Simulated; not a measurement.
# NClO (nitrosyl chloride): SVWN5/STO-3G

Aim: the electronic atomisation energy of NClO (nitrosyl chloride) at SVWN5/STO-3G, from 4 runs. 

The calculation is run with an electronic-structure code.

### 1 Starting point

NClO: 3 atoms, total charge 0, spin state singlet. SMILES: `O=NCl`. Geometry: relaxed at GFN2-xTB.

Bond lengths: O1–N2 1.163 Å, N2–Cl3 1.793 Å. Angles: O1–N2–Cl3 115.6°.

### 2 The energy at SVWN5/STO-3G

molecule.yaml

```yaml
crystal:
  periodic: [false, false, false]
  atoms:
    - symbol: O
      position_ang: [0.995450, -0.326040, 0.512650]
    - symbol: "N"
      position_ang: [0.005860, -0.551390, -0.056070]
    - symbol: Cl
      position_ang: [-1.001310, 0.877440, -0.456580]
basis:
  gaussian:
    orbitals: STO-3G
hamiltonian:
  xc: {name: SVWN5}
accuracy: high
```

Command:

```sh
dft run molecule.yaml --threads 1 --pin off --max-ram 2610MiB --events-out events.jsonl --progress --plain --runs-dir runs
```

The log of the run:

```text
Warning: RAYON_NUM_THREADS=1 ignored (pool sized by the plan → 1); use --threads N
Functional definition: SVWN5
  name "SVWN5"
  exchange = slater_x
  correlation = vwn5_c
328 factors; integrals over basis functions are off by at most 3.2e-8 eV
mean field evaluation 1: about -15802.9939 eV, gradient 1.9e1 eV
mean field evaluation 2: about -15753.0303 eV, gradient 9.5e1 eV
mean field evaluation 4: about -15804.8573 eV, gradient 8.9e0 eV
mean field evaluation 8: about -15805.0091 eV, gradient 1.5e-1 eV
mean field evaluation 16: about -15805.0092 eV, gradient 1.4e-5 eV
mean field -15805.00922210 eV, -580.8233758921 hartree, gradient 6.9e-9 eV, S^2 0.000000; 0 other end points of the search recorded, 0 dependent functions left out
reference -15805.00922314 eV, -580.8233759302 hartree; 16, 16 occupied and 3, 3 virtual orbitals, 328 factors
Total energy: -15805.00922314 eV, -580.8233759302 hartree
```

Run time: 0.6 s. Hardware: 1 thread of Arm Neoverse V1, shared host.

### 3 The Cl atom, same level

in.yaml

```yaml
crystal:
  periodic: [false, false, false]
  atoms:
    - {symbol: Cl, position_ang: [0.000000, 0.000000, 0.000000]}
basis:
  gaussian:
    orbitals: STO-3G
magnetization:
  spin_polarized: true
  initial_magnetization: 1
accuracy: high
hamiltonian:
  xc: {name: SVWN5}
```

Run the same way, it converges to -453.57554 Eh (log not shown).

### 4 The N atom at the same level

input.yaml

```yaml
crystal:
  periodic: [false, false, false]
  atoms:
    - {symbol: N, position_ang: [0.000000, 0.000000, 0.000000]}
basis:
  gaussian:
    orbitals: STO-3G
magnetization:
  spin_polarized: true
  initial_magnetization: 3
accuracy: high
hamiltonian:
  xc: {name: SVWN5}
```

Run the same way, it converges to -53.40706 Eh (log not shown).

### 5 The O atom at the same level

run.yaml

```yaml
crystal:
  periodic: [false, false, false]
  atoms:
    - {symbol: O, position_ang: [0.000000, 0.000000, 0.000000]}
basis:
  gaussian:
    orbitals: STO-3G
hamiltonian:
  xc: {name: SVWN5}
magnetization:
  spin_polarized: true
  initial_magnetization: 2
accuracy: high
```

Run the same way, it converges to -73.45137 Eh (log not shown).

### 6 Outcome

Level: SVWN5/STO-3G.

```
                     quantity          value
       molecule: total energy  -580.82338 Eh
        Cl atom: total energy  -453.57554 Eh
                Cl atom: ⟨S²⟩          0.750
         N atom: total energy   -53.40706 Eh
                 N atom: ⟨S²⟩          3.750
         O atom: total energy   -73.45137 Eh
                 O atom: ⟨S²⟩          2.000
electronic atomisation energy      10.596 eV
```

**Reading.** Taking the molecule apart into free atoms costs 10.60 eV (244 kcal/mol), before zero-point energy and without spin-orbit coupling. In a minimal basis such a difference can be off by several eV, whatever the method.
